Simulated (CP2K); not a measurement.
# GFN1-xTB run of GeSiH4F2 (SMILES F[SiH](F)[GeH3]), part 2 of 2

CP2K 2026.2. The steps go on from the part before.

## 3. The distorted shape, same level

Contents of job.inp:

```
&global
  project_name job
  run_type ENERGY
  print_level MEDIUM
&end global

&force_eval
  method Quickstep
  &dft
    charge 0
    multiplicity 1
    &qs
      method XTB
      eps_default 1.0E-10
      &xtb
        gfn_type 1
        check_atomic_charges F
      &end xtb
    &end qs
    &poisson
      periodic NONE
      poisson_solver ANALYTIC
    &end poisson
    &scf
      scf_guess ATOMIC
      eps_scf 1.0E-06
      max_scf 80
      &diagonalization
        algorithm STANDARD
      &end diagonalization
      &mixing
        method BROYDEN_MIXING
        alpha 0.2
        nbuffer 8
      &end mixing
    &end scf
    &print
      &moments
        periodic F
        reference COM
        max_moment 1
      &end moments
      &mo ON
        energies T
        occupation_numbers T
        ndigits 6
        &each
          qs_scf 0
        &end each
        add_last NUMERIC
      &end mo
      &hirshfeld OFF
      &end hirshfeld
    &end print
  &end dft
  &subsys
    &cell
      abc [angstrom] 20.1 18.8 18.4
      periodic NONE
    &end cell
    &coord
      UNIT bohr
      F      2.2210783    -2.6071361     2.6384394
      Si     1.9151316    -0.1656099     0.9065054
      F      3.7475159    -0.7301902    -1.9741969
      Ge    -2.4149868     0.3843004    -0.1558986
      H      3.1181313     1.9712924     2.2557699
      H     -3.9617277     0.8098667     2.2631398
      H     -3.4180535    -1.9608497    -1.5352097
      H     -2.7060047     2.7058289    -1.8738486
    &end coord
    &topology
      &center_coordinates
      &end center_coordinates
    &end topology
  &end subsys
&end force_eval
```

On the command line:

```console
$ OMP_NUM_THREADS=1 cp2k.psmp -i job.inp > job.out 2>&1
```

What it wrote:

```text
CP2K| version string:                                       CP2K version 2026.2
 CP2K| Input file name                                                   job.inp

 GLOBAL| Basis set file name                                           BASIS_SET
 GLOBAL| Potential file name                                           POTENTIAL
 GLOBAL| Coordinate file name                                      __STD_INPUT__
 GLOBAL| Method name                                                        CP2K
 GLOBAL| Project name                                                        job
 GLOBAL| Run type                                                         ENERGY
 GLOBAL| FFT library                                                       FFTW3
 GLOBAL| Diagonalization library                                       ScaLAPACK
 GLOBAL| Global print level                                               MEDIUM
 GLOBAL| Total number of message passing processes                             1
 GLOBAL| Number of threads for this process                                    1
 GLOBAL| CPU model name                                 Intel(R) Xeon(R) 6975P-C

 CELL| Volume [angstrom^3]:                                          6952.992000
 CELL| Vector a [angstrom]:      20.100     0.000     0.000   |a| =    20.100000
 CELL| Vector b [angstrom]:       0.000    18.800     0.000   |b| =    18.800000
 CELL| Vector c [angstrom]:       0.000     0.000    18.400   |c| =    18.400000
 CELL| Angle (b,c), alpha [degree]:                                    90.000000
 CELL| Angle (a,c), beta  [degree]:                                    90.000000
 CELL| Angle (a,b), gamma [degree]:                                    90.000000
 CELL| Numerically orthorhombic:                                             YES
 CELL| Periodicity                                                          NONE

 GENERATE|  Preliminary Number of Bonds generated:                             0
 GENERATE|  Achieved consistency in connectivity generation.

 xTB| Parameter file                                             xTB1_parameters
 xTB| Basis expansion STO-NG                                                   6
 xTB| Basis expansion STO-NG for Hydrogen                                      4
 xTB| Repulsive pair potential accuracy                               0.1000E-09
 xTB| Repulsive enhancement factor                                      0.000000
 xTB| Halogen interaction potential                                            T
 xTB| Halogen interaction potential cutoff radius                         20.000
 xTB| Nonbonded interactions                                                   F
 xTB| vdW potential type:                                              DFTD3(BJ)
 xTB| D3 Dispersion: Parameter                                         dftd3.dat
 xTB| Huckel constants ks kp kd                        1.850     2.250     2.000
 xTB| Huckel constants ksp k2sh                                  2.080     2.850
 xTB| Mataga-Nishimoto exponent                                            2.000
 xTB| Repulsion potential exponent                                         1.500
 xTB| Coordination number scaling kcn(s) kcn(p) kc     0.006    -0.003    -0.005
 xTB| Electronegativity scaling                                           -0.007
 xTB| Halogen potential scaling kxr kx2                          1.300     0.440
 xTB| SCC mixer:                                                       AUTO
 xTB| tblite accuracy:                                                 1.000E+00
 xTB| tblite SCC mixer damping:                                            0.400
 xTB| tblite SCC mixer iterations:                                           250
 xTB| tblite SCC mixer memory:                                               250
 xTB| tblite SCC mixer solver:                                         GVD
 xTB| tblite SCC mixer omega0:                                         1.000E-02
 xTB| tblite SCC mixer min weight:                                     1.000E+00
 xTB| tblite SCC mixer max weight:                                     1.000E+05
 xTB| tblite SCC mixer weight factor:                                  1.000E-02

 vdW POTENTIAL|                                                   Pair Potential
 vdW POTENTIAL|          DFT-D3 (Version 3.1)
 vdW POTENTIAL|          Potential Form: S. Grimme et al, JCP 132: 154104 (2010)
 vdW POTENTIAL|          BJ Damping: S. Grimme et al, JCC 32: 1456 (2011)
 vdW POTENTIAL|          Cutoff Radius [Bohr]:                             15.00
 vdW POTENTIAL|          s6 Scaling Factor:                               1.0000
 vdW POTENTIAL|          a1 Damping Factor:                               0.6300
 vdW POTENTIAL|          s8 Scaling Factor:                               2.4000
 vdW POTENTIAL|          a2 Damping Factor:                               5.0000
 vdW POTENTIAL|          Cutoff for CN calculation:                   0.1000E-05

 ATOMIC KIND INFORMATION

  1. Atomic kind: F                                     Number of atoms:       2

     Orbital Basis Set                                           Fluorine_STO-6G

       Number of orbital shell sets:                                           2
       Number of orbital shells:                                               2
       Number of primitive Cartesian functions:                               12
       Number of Cartesian basis functions:                                    4
       Number of spherical basis functions:                                    4
       Norm type:                                                              2

[... 115 lines left out ...]
  Step     Update method      Time    Convergence         Total energy    Change
[... 54 lines left out ...]
    54 Broy./Diag. 0.20E+00    0.0     0.00001480       -16.0961726028 -2.43E-09
    55 Broy./Diag. 0.20E+00    0.0     0.00000361       -16.0961720284  5.74E-07
    56 Broy./Diag. 0.20E+00    0.0     0.00000913       -16.0961701341  1.89E-06
    57 Broy./Diag. 0.20E+00    0.0     0.00000401       -16.0961679498  2.18E-06
    58 Broy./Diag. 0.20E+00    0.0     0.00000241       -16.0961679868 -3.70E-08
    59 Broy./Diag. 0.20E+00    0.0     0.00000154       -16.0961678896  9.73E-08
    60 Broy./Diag. 0.20E+00    0.0     0.00000064       -16.0961682950 -4.05E-07

  *** SCF run converged in    60 steps ***

  Core Hamiltonian energy:                                    -16.18860339955074
  Repulsive potential energy:                                   0.04543800413612
  Electronic energy:                                            0.04297926736850
  DFTB3 3rd order energy:                                       0.00613181093238
  Dispersion energy:                                           -0.00211397792424
  Correction for halogen bonding:                               0.00000000000000

  Total energy:                                               -16.09616829503798

 MULLIKEN POPULATION ANALYSIS

  # Atom   Element   Kind        Atomic population                    Net charge
       1     F          1                 7.200859                     -0.200859
       3     F          1                 7.282120                     -0.282120
       2     Si         2                 3.462473                      0.537527
[... 4 lines of this table left out ...]
       8     H          4                 1.041051                     -0.041051
 # Total charge                          26.000000                      0.000000

 TB_DIPOLE| Dipole type                                             non-periodic
 TB_DIPOLE| Ref. Point [Bohr]      18.99191135      17.45779660      17.24861381
 TB_DIPOLE| Moment [a.u.]          -0.26885744       0.56800446       0.52253343
 TB_DIPOLE| Moment [Debye]         -0.68336737       1.44372319       1.32814737
 TB_DIPOLE| Derivative [a.u.]       0.00000000       0.00000000       0.00000000

 MO| EIGENVALUES AND OCCUPATION NUMBERS
 MO|
 MO|  Index      Eigenvalue [a.u.]        Eigenvalue [eV]             Occupation
 MO|      1              -0.864866             -23.534196               2.000000
 MO|      2              -0.813855             -22.146126               2.000000
 MO|      3              -0.669425             -18.215972               2.000000
[... 9 lines of this table left out ...]
 MO|     13              -0.437072             -11.893328               2.000000
 MO| Sum:                                                              26.000000
 MO| E(Fermi):           -0.437072 a.u.        -11.893328 eV

 ENERGY| Total FORCE_EVAL ( QS ) energy [hartree]            -16.096168295037980

 MEMORY| Estimated peak process memory [MiB]                                 201

 -------------------------------------------------------------------------------
 ----                             MULTIGRID INFO                            ----
 -------------------------------------------------------------------------------
 total grid count     :          4160              cutoff [a.u.]            1.00

 -------------------------------------------------------------------------------
 -                                                                             -
 -                                T I M I N G                                  -
 -                                                                             -
 -------------------------------------------------------------------------------
 SUBROUTINE                       CALLS  ASD         SELF TIME        TOTAL TIME
                                MAXIMUM       AVERAGE  MAXIMUM  AVERAGE  MAXIMUM
 CP2K                                 1  1.0    0.005    0.005    0.109    0.109
 qs_energies                          1  2.0    0.000    0.000    0.055    0.055
 scf_env_do_scf                       1  3.0    0.000    0.000    0.052    0.052
 scf_env_do_scf_inner_loop           60  4.0    0.002    0.002    0.052    0.052
 qs_init_subsys                       1  2.0    0.001    0.001    0.048    0.048
 qs_dispersion_pairpot_init           1  3.0    0.042    0.042    0.042    0.042
 qs_scf_new_mos                      60  5.0    0.000    0.000    0.040    0.040
 calculate_dm_sparse                 61  6.0    0.000    0.000    0.020    0.020
 cp_dbcsr_plus_fm_fm_t               61  7.0    0.000    0.000    0.020    0.020
 dbcsr_multiply_generic              61  8.0    0.001    0.001    0.016    0.016
 eigensolver                         61  6.0    0.001    0.001    0.013    0.013
 cp_fm_syevd                         61  7.0    0.000    0.000    0.010    0.010
 copy_dbcsr_to_fm                    62  6.0    0.000    0.000    0.008    0.008
 make_m2s                           122  9.0    0.001    0.001    0.007    0.007
 dbcsr_complete_redistribute        123  8.0    0.003    0.003    0.007    0.007
 -------------------------------------------------------------------------------

 -------------------------------------------------------------------------------
```

Wall time 0.86 s (1 thread of Intel Xeon 6975P-C (Granite Rapids), shared host); peak memory 0.2 GiB.

## 4. What came out

This closing draws on all 2 parts.

Level: GFN1-xTB.

| quantity | value |
| --- | --- |
| first shape: total energy | -16.11546 Eh |
| first shape: dipole moment (from atomic charges alone) | 1.39 D |
| first shape: HOMO energy | -11.76 eV |
| first shape: dispersion energy | -5.58 kJ/mol |
| distorted shape: total energy | -16.09617 Eh |
| distorted shape: dipole moment (from atomic charges alone) | 2.08 D |
| distorted shape: HOMO energy | -11.89 eV |
| distorted shape: dispersion energy | -5.55 kJ/mol |
| energy change with the Si2–F3 bond stretched from 1.592 to 1.831 Å | 0.525 eV |

**Reading.** With the Si2–F3 bond stretched from 1.592 to 1.831 Å the energy rises by 0.52 eV (12.1 kcal/mol). The first shape isn't relaxed at this level, so the change isn't measured from a minimum. The dipole (first shape) comes from point charges on the atoms alone, without atomic dipoles, so it is partial. The dipole (distorted shape) comes from point charges on the atoms alone, without atomic dipoles, so it is partial.
